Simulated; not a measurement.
# HF/def2-SVP (core potential) run of CH5FOSn (SMILES C[O][SnH2][F])

What is the vertical ionisation energy of CH5FOSn at HF/def2-SVP (core potential)? 

The calculation is run with an electronic-structure code.

97 further runs of the same task are left out: 97 set aside as unsound or not needed. Runs told in other sessions of the task aren't counted.

## (1) The structure to begin with

CH5FOSn: 9 atoms, total charge 0, spin state singlet. SMILES: `C[O][SnH2][F]`. The shape is that of a PBE0-D4/def2-TZVP optimisation. This is one conformer, not always the lowest.

Bond lengths: C1–O2 1.409 Å, O2–Sn3 1.945 Å, Sn3–F4 1.923 Å, C1–H5 1.093 Å, C1–H6 1.099 Å, C1–H7 1.096 Å, Sn3–H8 1.701 Å, Sn3–H9 1.692 Å. Some angles: C1–O2–Sn3 120.6°, O2–Sn3–F4 105.1°, O2–C1–H5 108.0°, O2–C1–H6 112.6°, O2–C1–H7 111.9°, O2–Sn3–H8 110.5°, O2–Sn3–H9 106.7°, F4–Sn3–H8 104.5°, F4–Sn3–H9 107.3°, H5–C1–H6 107.7°.

## (2) A single-point energy at HF/def2-SVP (core potential)

The input, in.yaml:

```yaml
crystal:
  periodic: [false, false, false]
  atoms:
    - {symbol: C, position_ang: [0.518500, 1.372900, 0.070100]}
    - {symbol: O, position_ang: [0.868000, 0.081800, -0.373800]}
    - {symbol: Sn, position_ang: [-0.399500, -1.388400, -0.243800]}
    - {symbol: F, position_ang: [-0.697400, -1.629400, 1.640500]}
    - {symbol: H, position_ang: [1.313300, 2.060500, -0.231100]}
    - {symbol: H, position_ang: [-0.420600, 1.731700, -0.373400]}
    - {symbol: H, position_ang: [0.422100, 1.418200, 1.160900]}
    - {symbol: H, position_ang: [-1.916000, -0.924300, -0.859900]}
    - {symbol: H, position_ang: [0.399900, -2.769100, -0.806400]}
basis:
  gaussian:
    orbitals: def2-SVP
hamiltonian:
  xc: hf
accuracy: high
output:
  orbitals: {seedname: orbitals}
```

The run is started by

```console
$ dft run in.yaml --threads 1 --pin off --max-ram 3480MiB --events-out events.jsonl --progress --plain --runs-dir runs
```

Log:

```text
Warning: RAYON_NUM_THREADS=1 ignored (pool sized by the plan → 1); use --threads N
Functional definition: HF
  name "HF"
  exchange = exact_x
  correlation = 0
2253 factors; integrals over basis functions are off by at most 3.4e-9 eV
mean field evaluation 1: about -11649.7846 eV, gradient 4.1e1 eV
mean field evaluation 2: about -11649.9242 eV, gradient 4.2e1 eV
mean field evaluation 4: about -11653.5113 eV, gradient 2.8e0 eV
mean field evaluation 8: about -11653.5523 eV, gradient 3.1e-1 eV
mean field evaluation 16: about -11653.5526 eV, gradient 2.6e-8 eV
mean field -11653.55256855 eV, -428.2601578325 hartree, gradient 3.2e-8 eV, S^2 0.000000; 0 other end points of the search recorded, 0 dependent functions left out
reference -11653.55256855 eV, -428.2601578325 hartree; 25, 25 occupied and 68, 68 virtual orbitals, 2253 factors
Total energy: -11653.55256855 eV, -428.2601578325 hartree
```

Wall time 3.6 s (1 thread of Arm Neoverse V2, shared host); peak memory 0.29 GiB.

## (3) The doublet cation

The input, run.yaml:

```yaml
crystal:
  periodic: [false, false, false]
  atoms:
    - {symbol: C, position_ang: [0.518500, 1.372900, 0.070100]}
    - {symbol: O, position_ang: [0.868000, 0.081800, -0.373800]}
    - {symbol: Sn, position_ang: [-0.399500, -1.388400, -0.243800]}
    - {symbol: F, position_ang: [-0.697400, -1.629400, 1.640500]}
    - {symbol: H, position_ang: [1.313300, 2.060500, -0.231100]}
    - {symbol: H, position_ang: [-0.420600, 1.731700, -0.373400]}
    - {symbol: H, position_ang: [0.422100, 1.418200, 1.160900]}
    - {symbol: H, position_ang: [-1.916000, -0.924300, -0.859900]}
    - {symbol: H, position_ang: [0.399900, -2.769100, -0.806400]}
basis:
  gaussian: {orbitals: def2-SVP}
total_charge: 1
magnetization: {spin_polarized: true, initial_magnetization: 1}
hamiltonian: {xc: hf}
accuracy: high
output: {orbitals: {seedname: orbitals}}
```

The run is started by

```console
$ dft run run.yaml --threads 1 --pin off --max-ram 3480MiB --events-out events.jsonl --progress --plain --runs-dir runs
```

Log, cut to the lines that bear on the results:

```text
Warning: RAYON_NUM_THREADS=1 ignored (pool sized by the plan → 1); use --threads N
Functional definition: HF
  name "HF"
[...]
2254 factors; integrals over basis functions are off by at most 3.4e-9 eV
[...]
mean field -11644.36138159 eV, -427.9223879417 hartree, gradient 1.6e-8 eV, S^2 0.760324; 2 other end points of the search recorded, 0 dependent functions left out
reference -11644.36138159 eV, -427.9223879417 hartree; 25, 24 occupied and 68, 69 virtual orbitals, 2254 factors
Total energy: -11644.36138159 eV, -427.9223879417 hartree
```

It took 14 s on 1 thread of Arm Neoverse V2, shared host; peak memory 0.51 GiB.

## (4) Outcome

Level: HF/def2-SVP (core potential).

```
                                          quantity          value
                     singlet CH5FOSn: total energy  -428.26016 Eh
                      singlet CH5FOSn: HOMO energy      -12.02 eV
                      singlet CH5FOSn: LUMO energy        2.92 eV
                    singlet CH5FOSn: HOMO–LUMO gap       14.94 eV
                      doublet cation: total energy  -427.92239 Eh
doublet cation: HOMO energy (highest over α and β)      -18.12 eV
 doublet cation: LUMO energy (lowest over α and β)       -6.61 eV
                              doublet cation: ⟨S²⟩          0.760
vertical ionisation energy (to the doublet cation)       9.191 eV
```

The vertical ionisation energy comes to 9.19 eV (887 kJ/mol). The negative HOMO energy of the first species, 12.02 eV, lies 2.83 eV above that difference.
